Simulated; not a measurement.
# C2H12O2Si3: relaxing the atoms

Aim: for C2H12O2Si3, one run (relaxing the atoms).

Program: an electronic-structure code. Level of theory: DFT PBE0, Gaussian basis def2-svp. These are calculated values, not measurements.

### 1 The starting structure

Bond lengths (14 of 18 bonds, heavy atoms first): C1–O2 1.406 Å, O2–Si3 1.739 Å, Si3–Si4 2.237 Å, Si3–Si5 2.244 Å, Si3–O6 1.734 Å, O6–C7 1.406 Å, C1–H8 1.111 Å, C1–H9 1.112 Å, C1–H10 1.109 Å, Si4–H11 1.470 Å, Si4–H12 1.470 Å, Si4–H13 1.470 Å, Si5–H14 1.470 Å, Si5–H15 1.470 Å. Angles (14 of 32 angles, heavy atoms first): C1–O2–Si3 110.1°, O2–Si3–Si4 110.3°, O2–Si3–Si5 112.5°, O2–Si3–O6 109.6°, Si4–Si3–Si5 108.1°, Si4–Si3–O6 107.3°, Si5–Si3–O6 108.9°, Si3–O6–C7 109.4°, O2–C1–H8 111.3°, O2–C1–H9 112.0°, O2–C1–H10 108.3°, Si3–Si4–H11 109.7°, Si3–Si4–H12 109.4°, Si3–Si4–H13 109.1°.

Coordinates:

```xyz
19

C    -1.5968   -1.1183    1.2255
O    -0.4856   -0.2910    1.4662
Si    0.0952    0.3798   -0.0293
Si   -1.4033    1.8102   -0.8740
Si    0.5031   -1.1949   -1.5752
O     1.5529    1.2731    0.2612
C     2.4214    0.5029    1.0547
H    -1.3096   -2.0215    0.6458
H    -2.4242   -0.5696    0.7250
H    -1.9863   -1.4707    2.2024
H    -2.6279    1.0843   -1.2411
H    -1.7168    2.8372    0.1302
H    -0.8394    2.4471   -2.0732
H     1.4379   -2.1895   -1.0293
H     1.0903   -0.5628   -2.7655
H    -0.7582   -1.8539   -1.9448
H     3.3635    1.0714    1.1939
H     1.9946    0.3240    2.0664
H     2.6891   -0.4578    0.5610
```

### 2 Relaxing the atoms: C2H12O2Si3

Contents of input.yaml:

```yaml
crystal:
  periodic: [false, false, false]
  atoms:
    - { symbol: C, position_ang: [-1.596754, -1.118256, 1.225532] }
    - { symbol: O, position_ang: [-0.485609, -0.290964, 1.466216] }
    - { symbol: Si, position_ang: [0.095224, 0.379795, -0.029306] }
    - { symbol: Si, position_ang: [-1.403285, 1.81021, -0.874027] }
    - { symbol: Si, position_ang: [0.503063, -1.194922, -1.575192] }
    - { symbol: O, position_ang: [1.552862, 1.273077, 0.26124] }
    - { symbol: C, position_ang: [2.421353, 0.502878, 1.054718] }
    - { symbol: H, position_ang: [-1.309558, -2.021535, 0.645843] }
    - { symbol: H, position_ang: [-2.424171, -0.569612, 0.725025] }
    - { symbol: H, position_ang: [-1.986323, -1.47065, 2.202358] }
    - { symbol: H, position_ang: [-2.627933, 1.084254, -1.241095] }
    - { symbol: H, position_ang: [-1.716752, 2.837198, 0.130164] }
    - { symbol: H, position_ang: [-0.839386, 2.447096, -2.073161] }
    - { symbol: H, position_ang: [1.437922, -2.189537, -1.029295] }
    - { symbol: H, position_ang: [1.090306, -0.562784, -2.765494] }
    - { symbol: H, position_ang: [-0.758242, -1.8539, -1.944761] }
    - { symbol: H, position_ang: [3.363531, 1.071402, 1.193912] }
    - { symbol: H, position_ang: [1.994613, 0.323999, 2.066366] }
    - { symbol: H, position_ang: [2.68914, -0.457751, 0.560958] }
basis:
  gaussian: { orbitals: def2-svp }
hamiltonian:
  xc: pbe0
magnetization:
  spin_polarized: false
relax:
  f_tol: 0.02
  max_steps: 100
scf:
  lower_state_search: "off"
```

Command:

```bash
$ dft run input.yaml --threads 2 --pin off --max-ram 8192MiB --backend cpu --events-out ev --progress --plain --runs-dir out
```

The program printed:

```text
The last accepted step is kept in <dir> (removed where the run ends without a failure and the disk answers)
Engine: dft, x86_64-unknown-linux-gnu
Functional definition: PBE0
  parameter a = 0.25
  parameter kappa = 0.804
  parameter beta = 0.06672455060314922
  exchange = (1 - a)*pbe_x(kappa = kappa, mu = beta*pi^2/3) + a*exact_x
  correlation = pbe_c(beta = beta)
these checks for a lower state are left out or cut short: stability, starts, cluster_reference, orbital_swaps, neighbouring_geometries, increment
1783 factors; integrals over basis functions are off by at most 3.5e-4 eV
mean field evaluation 1: about -29961.4473 eV, gradient 5.6e1 eV
mean field evaluation 2: about -29953.0096 eV, gradient 8.7e1 eV
mean field evaluation 4: about -29967.8772 eV, gradient 3.3e0 eV
mean field evaluation 8: about -29967.9268 eV, gradient 1.2e-1 eV
mean field evaluation 16: about -29967.9268 eV, gradient 8.4e-6 eV
mean field -29967.92683347 eV, -1101.3009981396 hartree, gradient 8.4e-6 eV, S^2 0.000000; 0 other end points of the search recorded, 0 dependent functions left out
the calculation of the forces begins
reference -29967.92686955 eV, -1101.3009994655 hartree; 41, 41 occupied and 129, 129 virtual orbitals, 1783 factors
relax step   1: F+E_penalty+E_count = -29967.92683347 eV  Δ(F+E_penalty+E_count) = +0.000e0 eV  max|allowed force component| = 2.158e0 eV/Å  Δτ_max = 0.0000 Å  (15 SCF iters, accepted)
these checks for a lower state are left out or cut short: stability, starts, cluster_reference, orbital_swaps, neighbouring_geometries, increment
1783 factors; integrals over basis functions are off by at most 3.4e-4 eV
mean field -29968.33690154 eV, -1101.3160678633 hartree, gradient 2.0e-6 eV, S^2 0.000000; 0 other end points of the search recorded, 0 dependent functions left out
the calculation of the forces begins
reference -29968.33693855 eV, -1101.3160692234 hartree; 41, 41 occupied and 129, 129 virtual orbitals, 1783 factors
relax step   2: F+E_penalty+E_count = -29968.33690154 eV  Δ(F+E_penalty+E_count) = -4.101e-1 eV  max|allowed force component| = 1.306e0 eV/Å  Δτ_max = 0.1941 Å  (19 SCF iters, accepted)
these checks for a lower state are left out or cut short: stability, starts, cluster_reference, orbital_swaps, neighbouring_geometries, increment
1783 factors; integrals over basis functions are off by at most 3.7e-4 eV
mean field evaluation 32: about -29968.4523 eV, gradient 2.8e-6 eV
mean field -29968.45232519 eV, -1101.3203096041 hartree, gradient 2.8e-6 eV, S^2 0.000000; 0 other end points of the search recorded, 0 dependent functions left out
the calculation of the forces begins
reference -29968.45236272 eV, -1101.3203109835 hartree; 41, 41 occupied and 129, 129 virtual orbitals, 1783 factors
relax step   3: F+E_penalty+E_count = -29968.45232519 eV  Δ(F+E_penalty+E_count) = -1.154e-1 eV  max|allowed force component| = 5.702e-1 eV/Å  Δτ_max = 0.1149 Å  (18 SCF iters, accepted)
these checks for a lower state are left out or cut short: stability, starts, cluster_reference, orbital_swaps, neighbouring_geometries, increment
1783 factors; integrals over basis functions are off by at most 3.9e-4 eV
mean field -29968.50320881 eV, -1101.3221795426 hartree, gradient 9.8e-7 eV, S^2 0.000000; 0 other end points of the search recorded, 0 dependent functions left out
the calculation of the forces begins
reference -29968.50324669 eV, -1101.3221809347 hartree; 41, 41 occupied and 129, 129 virtual orbitals, 1783 factors
relax step   4: F+E_penalty+E_count = -29968.50320881 eV  Δ(F+E_penalty+E_count) = -5.088e-2 eV  max|allowed force component| = 1.290e-1 eV/Å  Δτ_max = 0.2000 Å  (19 SCF iters, accepted)
these checks for a lower state are left out or cut short: stability, starts, cluster_reference, orbital_swaps, neighbouring_geometries, increment
1783 factors; integrals over basis functions are off by at most 4.0e-4 eV
mean field -29968.51079002 eV, -1101.3224581472 hartree, gradient 8.3e-7 eV, S^2 0.000000; 0 other end points of the search recorded, 0 dependent functions left out
the calculation of the forces begins
reference -29968.51082779 eV, -1101.3224595351 hartree; 41, 41 occupied and 129, 129 virtual orbitals, 1783 factors
relax step   5: F+E_penalty+E_count = -29968.51079002 eV  Δ(F+E_penalty+E_count) = -7.581e-3 eV  max|allowed force component| = 4.823e-2 eV/Å  Δτ_max = 0.0840 Å  (19 SCF iters, accepted)
these checks for a lower state are left out or cut short: stability, starts, cluster_reference, orbital_swaps, neighbouring_geometries, increment
1783 factors; integrals over basis functions are off by at most 4.1e-4 eV
mean field -29968.51225187 eV, -1101.3225118692 hartree, gradient 2.7e-6 eV, S^2 0.000000; 0 other end points of the search recorded, 0 dependent functions left out
the calculation of the forces begins
reference -29968.51228959 eV, -1101.3225132552 hartree; 41, 41 occupied and 129, 129 virtual orbitals, 1783 factors
relax step   6: F+E_penalty+E_count = -29968.51225187 eV  Δ(F+E_penalty+E_count) = -1.462e-3 eV  max|allowed force component| = 2.188e-2 eV/Å  Δτ_max = 0.0409 Å  (19 SCF iters, accepted)
these checks for a lower state are left out or cut short: stability, starts, cluster_reference, orbital_swaps, neighbouring_geometries, increment
1783 factors; integrals over basis functions are off by at most 4.3e-4 eV
mean field -29968.51342181 eV, -1101.3225548634 hartree, gradient 6.2e-7 eV, S^2 0.000000; 0 other end points of the search recorded, 0 dependent functions left out
the calculation of the forces begins
reference -29968.51345942 eV, -1101.3225562457 hartree; 41, 41 occupied and 129, 129 virtual orbitals, 1783 factors
relax step   7: F+E_penalty+E_count = -29968.51342181 eV  Δ(F+E_penalty+E_count) = -1.170e-3 eV  max|allowed force component| = 6.216e-2 eV/Å  Δτ_max = 0.0893 Å  (19 SCF iters, accepted)
these checks for a lower state are left out or cut short: stability, starts, cluster_reference, orbital_swaps, neighbouring_geometries, increment
1783 factors; integrals over basis functions are off by at most 4.4e-4 eV
mean field evaluation 64: about -29968.5135 eV, gradient 2.3e-5 eV
mean field -29968.51353325 eV, -1101.3225589588 hartree, gradient 2.7e-6 eV, S^2 0.000000; 0 other end points of the search recorded, 0 dependent functions left out
the calculation of the forces begins
reference -29968.51357088 eV, -1101.3225603419 hartree; 41, 41 occupied and 129, 129 virtual orbitals, 1783 factors
relax step   8: F+E_penalty+E_count = -29968.51353325 eV  Δ(F+E_penalty+E_count) = -1.114e-4 eV  max|allowed force component| = 4.174e-2 eV/Å  Δτ_max = 0.0290 Å  (19 SCF iters, accepted)
these checks for a lower state are left out or cut short: stability, starts, cluster_reference, orbital_swaps, neighbouring_geometries, increment
1783 factors; integrals over basis functions are off by at most 4.4e-4 eV
mean field -29968.51395343 eV, -1101.3225744004 hartree, gradient 2.2e-6 eV, S^2 0.000000; 0 other end points of the search recorded, 0 dependent functions left out
the calculation of the forces begins
reference -29968.51399102 eV, -1101.3225757818 hartree; 41, 41 occupied and 129, 129 virtual orbitals, 1783 factors
relax step   9: F+E_penalty+E_count = -29968.51395343 eV  Δ(F+E_penalty+E_count) = -4.202e-4 eV  max|allowed force component| = 4.429e-2 eV/Å  Δτ_max = 0.0159 Å  (13 SCF iters, accepted)
these checks for a lower state are left out or cut short: stability, starts, cluster_reference, orbital_swaps, neighbouring_geometries, increment
1783 factors; integrals over basis functions are off by at most 4.4e-4 eV
mean field -29968.51437289 eV, -1101.3225898151 hartree, gradient 2.7e-6 eV, S^2 0.000000; 0 other end points of the search recorded, 0 dependent functions left out
the calculation of the forces begins
reference -29968.51441046 eV, -1101.3225911959 hartree; 41, 41 occupied and 129, 129 virtual orbitals, 1783 factors
relax step  10: F+E_penalty+E_count = -29968.51437289 eV  Δ(F+E_penalty+E_count) = -4.195e-4 eV  max|allowed force component| = 6.941e-3 eV/Å  Δτ_max = 0.0295 Å  (20 SCF iters, accepted)
these checks for a lower state are left out or cut short: stability, starts, cluster_reference, orbital_swaps, neighbouring_geometries, increment
1783 factors; integrals over basis functions are off by at most 4.4e-4 eV
mean field -29968.51460225 eV, -1101.3225982438 hartree, gradient 2.8e-6 eV, S^2 0.000000; 0 other end points of the search recorded, 0 dependent functions left out
the calculation of the forces begins
reference -29968.51463980 eV, -1101.3225996240 hartree; 41, 41 occupied and 129, 129 virtual orbitals, 1783 factors
relax step  11: F+E_penalty+E_count = -29968.51460225 eV  Δ(F+E_penalty+E_count) = -2.294e-4 eV  max|allowed force component| = 2.961e-2 eV/Å  Δτ_max = 0.0436 Å  (18 SCF iters, accepted)
these checks for a lower state are left out or cut short: stability, starts, cluster_reference, orbital_swaps, neighbouring_geometries, increment
1783 factors; integrals over basis functions are off by at most 4.4e-4 eV
mean field -29968.51467904 eV, -1101.3226010657 hartree, gradient 2.1e-6 eV, S^2 0.000000; 0 other end points of the search recorded, 0 dependent functions left out
the calculation of the forces begins
reference -29968.51471658 eV, -1101.3226024456 hartree; 41, 41 occupied and 129, 129 virtual orbitals, 1783 factors
relax step  12: F+E_penalty+E_count = -29968.51467904 eV  Δ(F+E_penalty+E_count) = -7.679e-5 eV  max|allowed force component| = 2.173e-2 eV/Å  Δτ_max = 0.0148 Å  (13 SCF iters, accepted)
these checks for a lower state are left out or cut short: stability, starts, cluster_reference, orbital_swaps, neighbouring_geometries, increment
1783 factors; integrals over basis functions are off by at most 4.5e-4 eV
mean field evaluation 96: about -29968.5147 eV, gradient 1.0e-1 eV
mean field -29968.51476517 eV, -1101.3226042311 hartree, gradient 2.7e-6 eV, S^2 0.000000; 0 other end points of the search recorded, 0 dependent functions left out
the calculation of the forces begins
reference -29968.51480271 eV, -1101.3226056107 hartree; 41, 41 occupied and 129, 129 virtual orbitals, 1783 factors
relax step  13: F+E_penalty+E_count = -29968.51476517 eV  Δ(F+E_penalty+E_count) = -8.614e-5 eV  max|allowed force component| = 9.825e-3 eV/Å  Δτ_max = 0.0232 Å  (20 SCF iters, accepted)
Total energy: -29968.51480271 eV, -1101.3226056107 hartree
Atom 0 at    -1.652625    -1.298227     1.354952 Å, force    -0.001318     0.005885     0.003738 eV/Å
Atom 1 at    -0.680363    -0.295499     1.303125 Å, force    -0.003494    -0.000877     0.007977 eV/Å
Atom 2 at     0.002654     0.388407    -0.058701 Å, force     0.002397    -0.001974    -0.004520 eV/Å
Atom 3 at    -1.374729     2.062658    -0.966204 Å, force    -0.004105     0.003892    -0.003239 eV/Å
Atom 4 at     0.513318    -1.320912    -1.621691 Å, force     0.001646    -0.009825    -0.009071 eV/Å
Atom 5 at     1.374959     1.178949     0.434286 Å, force     0.001909     0.005734     0.001830 eV/Å
Atom 6 at     2.466844     0.580174     1.082486 Å, force     0.003985    -0.000317     0.002612 eV/Å
Atom 7 at    -1.379572    -2.181650     0.746755 Å, force     0.000417    -0.004568    -0.003896 eV/Å
Atom 8 at    -2.639073    -0.940495     1.006812 Å, force     0.004287    -0.002992     0.001046 eV/Å
Atom 9 at    -1.764633    -1.631160     2.398361 Å, force     0.000259     0.001699    -0.003347 eV/Å
Atom 10 at    -2.708082     1.476784    -1.317560 Å, force     0.000243    -0.000741     0.000998 eV/Å
Atom 11 at    -1.585837     3.167931     0.018062 Å, force     0.000913    -0.001269     0.001144 eV/Å
Atom 12 at    -0.772368     2.622898    -2.215587 Å, force     0.002177    -0.001022     0.000484 eV/Å
Atom 13 at     1.302647    -2.437416    -1.007909 Å, force    -0.005979     0.009385    -0.003739 eV/Å
Atom 14 at     1.309075    -0.743274    -2.750469 Å, force    -0.005797    -0.004454     0.008209 eV/Å
Atom 15 at    -0.743242    -1.904780    -2.192527 Å, force     0.008147     0.003534     0.002858 eV/Å
Atom 16 at     3.220566     1.355040     1.288599 Å, force    -0.004471    -0.004684    -0.001096 eV/Å
Atom 17 at     2.168914     0.119790     2.039834 Å, force    -0.000351     0.001645    -0.002818 eV/Å
Atom 18 at     2.941548    -0.199222     0.457378 Å, force    -0.000865     0.000951     0.000828 eV/Å
Dipole moment:     0.001123    -0.292576     0.118229 e Å
Checks for a lower state left out: stability, starts, cluster_reference, orbital_swaps, neighbouring_geometries, increment
```

Wall time 84 s (2 threads of Intel Xeon at 2.30GHz, shared host); peak memory 0.53 GiB.

Relaxation path:

```
step  energy from step 1 (eV)  largest force component (eV/Å)
   1                   0.0000                          2.1585
   2                  -0.4101                          1.3060
   3                  -0.5255                          0.5702
   4                  -0.5764                          0.1290
   5                  -0.5840                          0.0482
   6                  -0.5854                          0.0219
   7                  -0.5866                          0.0622
   8                  -0.5867                          0.0417
   9                  -0.5871                          0.0443
  10                  -0.5875                          0.0069
  11                  -0.5878                          0.0296
  12                  -0.5878                          0.0217
  13                  -0.5879                          0.0098
```

Step 1 is the start.

Before: Bond lengths (14 of 18 bonds, heavy atoms first): C1–O2 1.406 Å, O2–Si3 1.739 Å, Si3–Si4 2.237 Å, Si3–Si5 2.244 Å, Si3–O6 1.734 Å, O6–C7 1.406 Å, C1–H8 1.111 Å, C1–H9 1.112 Å, C1–H10 1.109 Å, Si4–H11 1.470 Å, Si4–H12 1.470 Å, Si4–H13 1.470 Å, Si5–H14 1.470 Å, Si5–H15 1.470 Å. Angles (14 of 32 angles, heavy atoms first): C1–O2–Si3 110.1°, O2–Si3–Si4 110.3°, O2–Si3–Si5 112.5°, O2–Si3–O6 109.6°, Si4–Si3–Si5 108.1°, Si4–Si3–O6 107.3°, Si5–Si3–O6 108.9°, Si3–O6–C7 109.4°, O2–C1–H8 111.3°, O2–C1–H9 112.0°, O2–C1–H10 108.3°, Si3–Si4–H11 109.7°, Si3–Si4–H12 109.4°, Si3–Si4–H13 109.1°.

After: Bond lengths (14 of 18 bonds, heavy atoms first): C1–O2 1.398 Å, O2–Si3 1.670 Å, Si3–Si4 2.350 Å, Si3–Si5 2.372 Å, Si3–O6 1.659 Å, O6–C7 1.404 Å, C1–H8 1.107 Å, C1–H9 1.106 Å, C1–H10 1.101 Å, Si4–H11 1.498 Å, Si4–H12 1.495 Å, Si4–H13 1.496 Å, Si5–H14 1.499 Å, Si5–H15 1.497 Å. Angles (14 of 32 angles, heavy atoms first): C1–O2–Si3 127.5°, O2–Si3–Si4 111.5°, O2–Si3–Si5 109.3°, O2–Si3–O6 106.9°, Si4–Si3–Si5 112.7°, Si4–Si3–O6 105.1°, Si5–Si3–O6 111.2°, Si3–O6–C7 125.3°, O2–C1–H8 112.4°, O2–C1–H9 112.1°, O2–C1–H10 108.8°, Si3–Si4–H11 109.5°, Si3–Si4–H12 110.8°, Si3–Si4–H13 110.7°.

### 3 Results

| step | energy (eV) | charge | 2S+1 typed | ⟨S²⟩ | dipole (D) | time |
| --- | --- | --- | --- | --- | --- | --- |
| 2 | -29968.515 | 0 | 1 | 0.00 | 1.52 | 84 s |

**Reading.** The values hold for the settings typed; their convergence was not tested in this session.
